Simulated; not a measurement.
# Pt₂I₆− (doublet): energies up the ladder, part 2 of 2

Aim: energies up the ladder, for Pt₂I₆− (doublet), with the cost of each level. Charge -1. Spin multiplicity 2.

Gaussian bases. The steps go on from the part before.

## Step 9: Single point, wB97M-V/def2-TZVPPD

File input.yaml:

```yaml
crystal:
  periodic: [false, false, false]
  atoms:
    - { symbol: I, position_ang: [-2.81301444, -3.01167075, -0.46294337] }
    - { symbol: Pt, position_ang: [-1.76957933, -0.72685758, 0.15837268] }
    - { symbol: I, position_ang: [-4.00011936, 0.21325106, 1.07273146] }
    - { symbol: I, position_ang: [0.5515693, -1.49824069, -0.71267944] }
    - { symbol: Pt, position_ang: [1.76959468, 0.72677432, -0.15840769] }
    - { symbol: I, position_ang: [2.81268163, 3.01212625, 0.46151264] }
    - { symbol: I, position_ang: [4.00048076, -0.2138681, -1.07137033] }
    - { symbol: I, position_ang: [-0.55155323, 1.49815549, 0.71264404] }
magnetization:
  spin_polarized: true
  initial_magnetization: 1
total_charge: -1
basis:
  gaussian: { orbitals: def2-TZVPPD.json }
hamiltonian:
  xc: { name: wB97M-V }
```

On the command line:

```console
$ dft run input.yaml --threads 8 --pin off --max-ram 22528MiB --backend cpu --events-out ev --progress --plain --runs-dir out
```

Output, cut to the lines that bear on the results:

```text
Warning: RAYON_NUM_THREADS=8 ignored (pool sized by the plan → 8); use --threads N
[...]
Functional definition: wB97M-V
[...]
  gx(w, u) = 1 - cx + cx01*u + cx10*w
  gss(w, u) = css00 + css04*u^4 + css10*w + css20*w^2 + css43*w^4*u^3
  gos(w, u) = cos00 + cos10*w + (cos20 + cos21*u)*w^2 + (cos60 + cos61*u)*w^6
[...]
      + integral(e_c_pw_mod_opposite_spin*gos(b97_w_opposite, b97_u_opposite)) + vv10(b, c)
3466 factors; their error is unknown
806 factors; integrals over basis functions are off by at most 1.1e-4 eV
[...]
mean field -55105.19103722 eV, -2025.0784189780 hartree, gradient 4.2e-6 eV, S^2 0.756122; 6 other end points of the search recorded, 0 dependent functions left out
reference -55105.19115425 eV, -2025.0784232785 hartree; 94, 93 occupied and 378, 379 virtual orbitals, 3466 factors
Total energy: -55105.19115425 eV, -2025.0784232785 hartree
```

Run time: 6.4 min. Hardware: 8 threads of AMD EPYC 9R45 (Zen 5), shared host; peak memory 11 GiB.

## Step 10: Single point, B2PLYP/def2-TZVPPD

input.yaml: that of step 9 with these lines changed.

```diff
@@ -18,2 +18,2 @@
 hamiltonian:
-  xc: { name: wB97M-V }
+  xc: { name: B2PLYP }
```

On the command line:

```console
$ dft run input.yaml --threads 8 --pin off --max-ram 22528MiB --backend cpu --events-out ev --progress --plain --runs-dir out
```

Output, cut to the lines that bear on the results:

```text
Warning: RAYON_NUM_THREADS=8 ignored (pool sized by the plan → 8); use --threads N
[...]
Functional definition: B2PLYP
[...]
3994 factors; integrals over basis functions are off by at most 4.3e-4 eV
[...]
mean field -55041.11578996 eV, -2022.7236970727 hartree, gradient 2.8e-6 eV, S^2 0.762131; 11 other end points of the search recorded, 0 dependent functions left out
24 core orbitals not correlated: weight in the atoms' cores, before any rotation towards them, 1.000 or more for the frozen orbitals, at most 0.000 for the correlated occupied ones
reference -55041.11602056 eV, -2022.7237055473 hartree; 70, 69 occupied and 378, 379 virtual orbitals, 3994 factors
second order -139.07212154 eV of doubles, -0.00000000 eV of singles
Total energy: -55078.66549338 eV, -2024.1036232213 hartree
```

Run time: 7 min. Hardware: 8 threads of AMD EPYC 9R45 (Zen 5), shared host; peak memory 6.5 GiB.

## Step 11: Single point, PBE0-D4/def2-TZVPPD

input.yaml: that of step 10 with these lines changed.

```diff
@@ -18,2 +18,3 @@
 hamiltonian:
-  xc: { name: B2PLYP }
+  xc: pbe0
+  dispersion: d4
```

On the command line:

```console
$ dft run input.yaml --threads 8 --pin off --max-ram 22528MiB --backend cpu --events-out ev --progress --plain --runs-dir out
```

Output, cut to the lines that bear on the results:

```text
Warning: RAYON_NUM_THREADS=8 ignored (pool sized by the plan → 8); use --threads N
[...]
Functional definition: PBE0
[...]
3600 factors; their error is unknown
[...]
mean field -55115.25383519 eV, -2025.4482199825 hartree, gradient 1.4e-6 eV, S^2 0.752854; 13 other end points of the search recorded, 0 dependent functions left out
reference -55115.25390592 eV, -2025.4482225816 hartree; 94, 93 occupied and 378, 379 virtual orbitals, 3600 factors
Total energy: -55116.05099463 eV, -2025.4775150514 hartree
```

It took 6.2 min on 8 threads of AMD EPYC 9R45 (Zen 5), shared host; peak memory 8.4 GiB.

## Step 12: Single point, LDA/def2-TZVPPD

input.yaml: that of step 11 with these lines changed.

```diff
@@ -18,3 +18,2 @@
 hamiltonian:
-  xc: pbe0
-  dispersion: d4
+  xc: lda
```

On the command line:

```console
$ dft run input.yaml --threads 8 --pin off --max-ram 22528MiB --backend cpu --events-out ev --progress --plain --runs-dir out
```

Output, cut to the lines that bear on the results:

```text
Warning: RAYON_NUM_THREADS=8 ignored (pool sized by the plan → 8); use --threads N
[...]
Functional definition: SPW92
[...]
3286 factors; their error is unknown
[...]
mean field -55039.08384069 eV, -2022.6490243143 hartree, gradient 2.7e-6 eV, S^2 0.750386; 7 other end points of the search recorded, 0 dependent functions left out
reference -55039.08393482 eV, -2022.6490277737 hartree; 94, 93 occupied and 378, 379 virtual orbitals, 3286 factors
Total energy: -55039.08393482 eV, -2022.6490277737 hartree
```

Run time: 36 s. Hardware: 8 threads of AMD EPYC 9R45 (Zen 5), shared host; peak memory 4.7 GiB.

## Step 13: Single point, PBE0-D4/def2-SVPD

input.yaml: that of step 12 with these lines changed.

```diff
@@ -16,4 +16,5 @@
 basis:
-  gaussian: { orbitals: def2-TZVPPD.json }
+  gaussian: { orbitals: def2-SVPD }
 hamiltonian:
-  xc: lda
+  xc: pbe0
+  dispersion: d4
```

On the command line:

```console
$ dft run input.yaml --threads 8 --pin off --max-ram 22528MiB --backend cpu --events-out ev --progress --plain --runs-dir out
```

Output, cut to the lines that bear on the results:

```text
Warning: RAYON_NUM_THREADS=8 ignored (pool sized by the plan → 8); use --threads N
[...]
Functional definition: PBE0
[...]
3328 factors; integrals over basis functions are off by at most 1.8e-4 eV
[...]
mean field -55112.95833483 eV, -2025.3638619002 hartree, gradient 1.0e-6 eV, S^2 0.752515; 12 other end points of the search recorded, 0 dependent functions left out
reference -55112.95838980 eV, -2025.3638639203 hartree; 94, 93 occupied and 186, 187 virtual orbitals, 3328 factors
Total energy: -55113.75547851 eV, -2025.3931563902 hartree
```

Run time: 1.8 min. Hardware: 8 threads of AMD EPYC 9R45 (Zen 5), shared host; peak memory 3.4 GiB.

## Step 14: Single point, PBE-D4/def2-SVPD

input.yaml: that of step 13 with these lines changed.

```diff
@@ -18,3 +18,3 @@
 hamiltonian:
-  xc: pbe0
+  xc: pbe
   dispersion: d4
```

On the command line:

```console
$ dft run input.yaml --threads 8 --pin off --max-ram 22528MiB --backend cpu --events-out ev --progress --plain --runs-dir out
```

Output, cut to the lines that bear on the results:

```text
Warning: RAYON_NUM_THREADS=8 ignored (pool sized by the plan → 8); use --threads N
[...]
Functional definition: PBE
[...]
2962 factors; their error is unknown
[...]
mean field -55112.29773321 eV, -2025.3395852385 hartree, gradient 3.6e-6 eV, S^2 0.750516; 7 other end points of the search recorded, 0 dependent functions left out
reference -55112.29780126 eV, -2025.3395877393 hartree; 94, 93 occupied and 186, 187 virtual orbitals, 2962 factors
Total energy: -55113.19801636 eV, -2025.3726700339 hartree
```

Wall time 32 s (8 threads of AMD EPYC 9R45 (Zen 5), shared host); peak memory 2 GiB.

## Step 15: Geometries side by side

```csv
level,I1–Pt2 (Å),Pt2–I3 (Å),Pt2–I4 (Å),rotational constants (MHz),highest frequency (cm⁻¹),CPU time
PBE0-D4/def2-TZVPD,2.5875,2.5875,2.5964,"196.36, 60.39, 46.186",-,1.9 h
PBE0-D4/def2-SVPD,2.6121,2.6121,2.6314,"192.17, 59.155, 45.232",202,47 min
```

Constants are for the commonest isotopes at the equilibrium geometry; times are CPU times of the relaxations.

## Step 16: Total energies

```csv
level,energy (eV),CPU time
PBE-D4/def2-TZVPPD,-55115.5598,7.4 min
r2SCAN-D4/def2-TZVPPD,-55136.2145,20 min
B3LYP-D4/def2-TZVPPD,-55132.0390,53 min
wB97M-V/def2-TZVPPD,-55105.1912,49 min
B2PLYP/def2-TZVPPD,-55078.6655,54 min
PBE0-D4/def2-TZVPPD,-55116.0510,48 min
LDA/def2-TZVPPD,-55039.0839,4.3 min
PBE0-D4/def2-SVPD,-55113.7555,14 min
PBE-D4/def2-SVPD,-55113.1980,3.9 min
```

## Step 17: Summary of results

The summary covers parts 1 to 2.

| quantity | value |
| --- | --- |
| I1–Pt2 at PBE0-D4/def2-SVPD | 2.612 Å |
| Pt2–I3 at PBE0-D4/def2-SVPD | 2.612 Å |
| Pt2–I4 at PBE0-D4/def2-SVPD | 2.631 Å |
| frequencies at PBE0-D4/def2-SVPD | 15 to 202 cm⁻¹ |
| energy at PBE-D4/def2-SVPD | -55113.198 eV |

**Reading.** The I1–Pt2 distance spreads over 0.025 Å, from PBE0-D4/def2-TZVPD (shortest) to PBE0-D4/def2-SVPD. No mode is imaginary, so the geometry is a minimum. These totals serve in differences with atoms or fragments at the same level; alone they don't rank the methods. Heavy atoms carry effective core potentials in def2 sets, and spin-orbit coupling is left out.
